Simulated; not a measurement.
# CaF2: stress in a strained cell

CaF2 is deformed so: zz strain of -3 %. What stress and forces result, by LAPW, PAW and all-electron datasets made for the crystal?

Computed with an electronic-structure code (DFT PBE, scalar-relativistic, unless a step's input says otherwise).

## (1) The structure to begin with

The structure is cubic, space group Fm-3m (No. 225). Conventional cell: a = 5.463 Å, b = 5.463 Å, c = 5.463 Å, α = 90.00°, β = 90.00°, γ = 90.00°. Ca (site symmetry m-3m) has 8 F at 2.37 Å as nearest neighbours. Around F (site symmetry -43m) lie 4 Ca at 2.37 Å.

As a file:

```cif
data_structure
_symmetry_space_group_name_H-M 'Fm-3m'
_symmetry_Int_Tables_number 225
_cell_length_a 5.4625
_cell_length_b 5.4625
_cell_length_c 5.4625
_cell_angle_alpha 90.000
_cell_angle_beta 90.000
_cell_angle_gamma 90.000
_cell_volume 163.00
loop_
_atom_site_label
_atom_site_type_symbol
_atom_site_symmetry_multiplicity
_atom_site_Wyckoff_symbol
_atom_site_fract_x
_atom_site_fract_y
_atom_site_fract_z
_atom_site_occupancy
Ca1 Ca 4 a 0.00000 0.00000 0.00000 1
F1 F 8 c 0.25000 0.75000 0.75000 1
```

The file gives the conventional cell by its symmetry; the runs use the cell typed in the input.

Atoms are numbered in the order of the input: Ca1, F2, F3.

## (2) The deformed structure

Space group Fm-3m before, I4/mmm after.

## (3) Full-potential LAPW

File input.yaml:

```yaml
crystal:
  lattice:
    - [0.0, 2.73125, 2.6493125]
    - [2.73125, 0.0, 2.6493125]
    - [2.73125, 2.73125, 0.0]
  atoms:
    - { symbol: Ca, position: [0.0, 0.0, 0.0] }
    - { symbol: F, position: [0.25, 0.25, 0.25] }
    - { symbol: F, position: [0.75, 0.75, 0.75] }
kpoints:
  mp_grid: { grid: [8, 8, 8] }
  band_path:
    path:
      - [0.0, 0.0, 0.0]
      - [0.0, 0.5, 0.5]
      - [0.25, 0.75, 0.5]
      - [0.0, 0.5, 0.0]
      - [0.0, 0.0, 0.0]
      - [0.5, 0.5, 0.0]
      - [0.3828515251, 0.6171484749, 0.0]
      - [-0.3828515251, 0.3828515251, 0.0]
      - [0.0, 0.0, 0.0]
    npoints: 5
scf:
  occupations: { method: fermi_dirac, width: 0.02 }
hamiltonian:
  xc: pbe
  pseudopotentials: { kind: all_electron, lapw: { basis_error: 0.001 } }
output:
  forces: true
  stress: true
  eigenvalues: true
```

Started as:

```console
$ dft run input.yaml --threads 1 --pin off --max-ram 4096MiB --backend cpu --events-out ev --progress --plain --runs-dir out
```

## (4) PAW on the default files

File input.yaml:

```yaml
crystal:
  lattice:
    - [0.0, 2.73125, 2.6493125]
    - [2.73125, 0.0, 2.6493125]
    - [2.73125, 2.73125, 0.0]
  atoms:
    - { symbol: Ca, position: [0.0, 0.0, 0.0] }
    - { symbol: F, position: [0.25, 0.25, 0.25] }
    - { symbol: F, position: [0.75, 0.75, 0.75] }
kpoints:
  mp_grid: { grid: [8, 8, 8] }
scf:
  occupations: { method: fermi_dirac, width: 0.02 }
hamiltonian:
  xc: pbe
  pseudopotentials: { kind: paw }
output:
  forces: true
  stress: true
  eigenvalues: true
  efg: { contact_densities: true }
```

## (5) All-electron PAW on datasets made for the crystal

input.yaml, as its differences from that of step 4:

```diff
@@ -15,3 +15,3 @@
   xc: pbe
-  pseudopotentials: { kind: paw }
+  pseudopotentials: { kind: all_electron, datasets: crystal }
 output:
```

(Steps that only read results are left out.)

Q: Predict the outcome of this session. Wanted: pressure; largest shear or deviatoric stress.

The runs gave:

| quantity | value |
| --- | --- |
| pressure | LAPW 4.99, PAW 5.02, crystal datasets 4.99 GPa |
| largest shear or deviatoric stress (LAPW) | 2.47 GPa |

In words: The largest part of the stress beyond the pressure is 2.47 GPa in size, in the zz component; the atoms are carried along and not relaxed. No run of the undeformed cell stands beside it, so the pressure holds what the given cell had before the change. PAW: stress within 0.03 GPa of LAPW. Crystal datasets: stress within 0.01 GPa of LAPW.

Timing: 3 timed runs behind this (inputs of 3 atoms) took 1.5 to 7.7 s of wall time each, on one thread of Intel Xeon 6975P-C (Granite Rapids). The hosts were shared, and the program was a development build.
